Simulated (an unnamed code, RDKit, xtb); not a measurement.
# Isomers of C5H7NOSi, a sample narrowed down, part 2 of 2

Which of a sample of isomers of C5H7NOSi is the most stable in the gas at 298.15 K, and what are its properties? The sample is small against all isomers, and the most stable one of this formula need not be in it.

xtb, the unnamed code and PySCF; isolated molecules. The steps go on from the part before.

**10. c301a at MP2/def2-TZVPP**

Contents of input.yaml:

```yaml
crystal:
  periodic: [false, false, false]
  atoms:
    - {symbol: C, position_ang: [-1.663159, 0.191419, -0.189163]}
    - {symbol: C, position_ang: [-2.844923, 0.089087, 0.556613]}
    - {symbol: C, position_ang: [-2.748254, -0.120477, 1.930511]}
    - {symbol: C, position_ang: [-1.478973, -0.220638, 2.513113]}
    - {symbol: C, position_ang: [-0.438945, 0.076484, 0.492695]}
    - {symbol: "N", position_ang: [-0.351666, -0.123872, 1.806759]}
    - {symbol: O, position_ang: [-1.753292, 0.395346, -1.526330]}
    - {symbol: Si, position_ang: [-0.560217, 0.566497, -2.704362]}
    - {symbol: H, position_ang: [-1.303287, 0.766313, -3.972158]}
    - {symbol: H, position_ang: [0.302036, 1.745841, -2.409436]}
    - {symbol: H, position_ang: [0.283608, -0.659820, -2.777956]}
    - {symbol: H, position_ang: [-3.806904, 0.175436, 0.046659]}
    - {symbol: H, position_ang: [-3.647233, -0.205632, 2.545909]}
    - {symbol: H, position_ang: [-1.373615, -0.385297, 3.591479]}
    - {symbol: H, position_ang: [0.507369, 0.151506, -0.059663]}
basis:
  gaussian: {orbitals: def2-TZVPP}
correlation: {method: mp2, frozen_orbitals: {H: 0, C: 1, Si: 5, O: 1, "N": 1}}
```

On the command line:

```console
$ dft run input.yaml --threads 4 --pin off --max-ram 7830MiB --events-out events.jsonl --progress --plain --runs-dir runs
```

What it wrote:

```text
Warning: RAYON_NUM_THREADS=4 ignored (pool sized by the plan → 4); use --threads N
Functional definition: HF
  name "HF"
  exchange = exact_x
  correlation = 0
2158 factors; integrals over basis functions are off by at most 1.0e-3 eV
mean field evaluation 1: about -16642.9378 eV, gradient 4.2e1 eV
mean field evaluation 2: about -16643.4555 eV, gradient 4.3e1 eV
mean field evaluation 4: about -16648.2987 eV, gradient 6.0e0 eV
mean field evaluation 8: about -16648.4009 eV, gradient 3.5e-1 eV
mean field evaluation 16: about -16648.4017 eV, gradient 2.5e-6 eV
mean field -16648.40173359 eV, -611.8174790174 hartree, gradient 2.4e-6 eV, S^2 0.000000; 0 other end points of the search recorded, 0 dependent functions left out; unrestricted orbitals would lower it
12 core orbitals not correlated: weight in the atoms' cores, before any rotation towards them, 1.000 or more for the frozen orbitals, at most 0.000 for the correlated occupied ones
reference -16648.40173359 eV, -611.8174790174 hartree; 21, 21 occupied and 324, 324 virtual orbitals, 2158 factors
second order -36.37068832 eV of doubles, -0.00000000 eV of singles
Total energy: -16684.77242191 eV, -613.1540771604 hartree
```

It took 12 s on 4 threads of Arm Neoverse V1, shared host; peak memory 1.3 GiB.

**11. c461a at CCSD(T)/def2-SVP**

Contents of input.yaml:

```yaml
crystal:
  periodic: [false, false, false]
  atoms:
    - {symbol: C, position_ang: [-2.703730, -1.227273, -1.803313]}
    - {symbol: C, position_ang: [-1.325403, -0.746920, -1.721923]}
    - {symbol: C, position_ang: [-0.372983, -1.825344, -1.209257]}
    - {symbol: C, position_ang: [0.130990, -1.904354, 0.030129]}
    - {symbol: C, position_ang: [-0.101015, -0.979099, 1.192951]}
    - {symbol: "N", position_ang: [-3.802880, -1.596183, -1.847677]}
    - {symbol: O, position_ang: [-0.890597, 0.160649, 0.930410]}
    - {symbol: Si, position_ang: [-1.151889, 0.789352, -0.588590]}
    - {symbol: H, position_ang: [-1.022819, -0.454891, -2.744255]}
    - {symbol: H, position_ang: [-0.099381, -2.600929, -1.932401]}
    - {symbol: H, position_ang: [0.799685, -2.742541, 0.258999]}
    - {symbol: H, position_ang: [0.884021, -0.665219, 1.593783]}
    - {symbol: H, position_ang: [-0.588297, -1.549107, 2.006837]}
    - {symbol: H, position_ang: [-2.376930, 1.619947, -0.537550]}
    - {symbol: H, position_ang: [0.009713, 1.580813, -1.089550]}
basis:
  gaussian:
    orbitals: def2-SVP
correlation:
  method: ccsd_t
  frozen_orbitals: {H: 0, C: 1, Si: 5, O: 1, "N": 1}
```

On the command line:

```console
$ dft run input.yaml --threads 4 --pin off --max-ram 7830MiB --events-out events.jsonl --progress --plain --runs-dir runs
```

What it wrote, cut to the lines that bear on the results:

```text
Warning: RAYON_NUM_THREADS=4 ignored (pool sized by the plan → 4); use --threads N
[... 2 set-up lines as earlier in the session ...]
[...]
1530 factors; integrals over basis functions are off by at most 1.2e-3 eV
[...]
mean field -16635.12777975 eV, -611.3296702114 hartree, gradient 1.7e-6 eV, S^2 0.000000; 0 other end points of the search recorded, 0 dependent functions left out
12 core orbitals not correlated: weight in the atoms' cores, before any rotation towards them, 1.000 or more for the frozen orbitals, at most 0.000 for the correlated occupied ones
reference -16635.12777975 eV, -611.3296702114 hartree; 21, 21 occupied and 118, 118 virtual orbitals, 1530 factors
second order -29.46584705 eV of doubles, -0.00000000 eV of singles
cycle   1  -29.91080044 eV  change   -4.4e-1 eV  update   1.4e-1
[...]
cycle   9  -31.02679485 eV  change   -1.5e-5 eV  update   2.4e-5
perturbative correction -1.14994117 eV, -0.0422595585 hartree
Total energy: -16667.30451578 eV, -612.5121434501 hartree
```

Run time: 38 s. Hardware: 4 threads of Arm Neoverse V1, shared host; peak memory 1.4 GiB.

For c301a the log finds that unrestricted Hartree-Fock orbitals lie lower, a sign to watch the closed-shell reference there.

**12. Free energies and the winner**

Energies in kcal/mol from c301a; G adds the thermal terms to the CCSD(T)/def2-SVP + MP2/def2-TZVPP - MP2/def2-SVP energy. The columns left of the relaxed level are at the tight-binding geometries.

| label | SMILES | spin | GFN2-xTB | HF/STO-3G | r2SCAN-D4/def2-SVP | B3LYP/def2-SVP | HF/def2-SVP | MP2/def2-SVP | CCSD(T)/def2-SVP + MP2/def2-TZVPP - MP2/def2-SVP | G | share at equilibrium | T1 |
| --- | --- | --- | --- | --- | --- | --- | --- | --- | --- | --- | --- | --- |
| c301a | [SiH3]Oc1cccnc1 | singlet | 0.0 | 0.0 | 0.0 | 0.0 | 0.0 | 0.0 | 0.0 | 0.0 | 100.0 % | 0.012 |
| c461a | N#C[C@@H]1C=CCO[SiH2]1 | singlet | 38.0 | 0.9 | 20.6 | 19.5 | 10.3 | 11.9 | 7.8 | 8.7 | < 0.1 % | 0.013 |
| c974a | O=C=C1CC=N[SiH2]C1 | singlet | 54.5 | 22.9 | 29.7 | 32.9 | 32.8 | 30.5 | 29.3 | 29.9 | < 0.1 % | 0.015 |

Lowest found: c301a, `[SiH3]Oc1cccnc1`, a singlet. Bond lengths: C1–C2 1.401 Å, C2–C3 1.393 Å, C3–C4 1.400 Å, C1–C5 1.406 Å, C4–N6 1.334 Å, C5–N6 1.332 Å, C1–O7 1.356 Å, O7–Si8 1.685 Å, Si8–H9 1.483 Å, Si8–H10 1.490 Å, Si8–H11 1.490 Å, C2–H12 1.092 Å, C3–H13 1.093 Å, C4–H14 1.096 Å, C5–H15 1.098 Å. Some angles: C1–C2–C3 118.5°, C2–C1–C5 118.1°, C2–C1–O7 118.7°, C5–C1–O7 123.3°, C2–C3–C4 118.9°, C3–C4–N6 122.7°, C1–C5–N6 123.2°, C4–N6–C5 118.6°, C1–O7–Si8 131.1°, C1–C2–H12 119.2°.

```xyz
15

C    -1.6632    0.1914   -0.1892
C    -2.8449    0.0891    0.5566
C    -2.7483   -0.1205    1.9305
C    -1.4790   -0.2206    2.5131
C    -0.4389    0.0765    0.4927
N    -0.3517   -0.1239    1.8068
O    -1.7533    0.3953   -1.5263
Si   -0.5602    0.5665   -2.7044
H    -1.3033    0.7663   -3.9722
H     0.3020    1.7458   -2.4094
H     0.2836   -0.6598   -2.7780
H    -3.8069    0.1754    0.0467
H    -3.6472   -0.2056    2.5459
H    -1.3736   -0.3853    3.5915
H     0.5074    0.1515   -0.0597
```

**13. What came out**

What follows sums up all 2 parts.

| quantity | value |
| --- | --- |
| lowest structure found | [SiH3]Oc1cccnc1, singlet |
| next finalist | N#C[C@@H]1C=CCO[SiH2]1, singlet, 8.7 kcal/mol higher in G |
| share at equilibrium, among the finalists | 100.0 % |
| funnel | 30 starts, 29 minima at GFN2-xTB, 6 screening runs, 3 relaxed, 3 ranked |

What this shows: The lowest structure found is `[SiH3]Oc1cccnc1`. The margin of 8.7 kcal/mol over the next finalist is beyond the usual error of the last level; it says nothing of structures that weren't ranked. GFN2-xTB, HF/STO-3G, r2SCAN-D4/def2-SVP, B3LYP/def2-SVP, HF/def2-SVP and MP2/def2-SVP already put its bonding pattern lowest among the structures in one piece. The search is not exhaustive (a finite list of starts, one conformer a finalist), so a lower isomer can't be ruled out. Only 14 drawn patterns were tried, so whole families of isomers are missing, and the result ranks this sample alone. The lowest isomer need not be the one that is made and kept in a bottle, which depends on barriers.
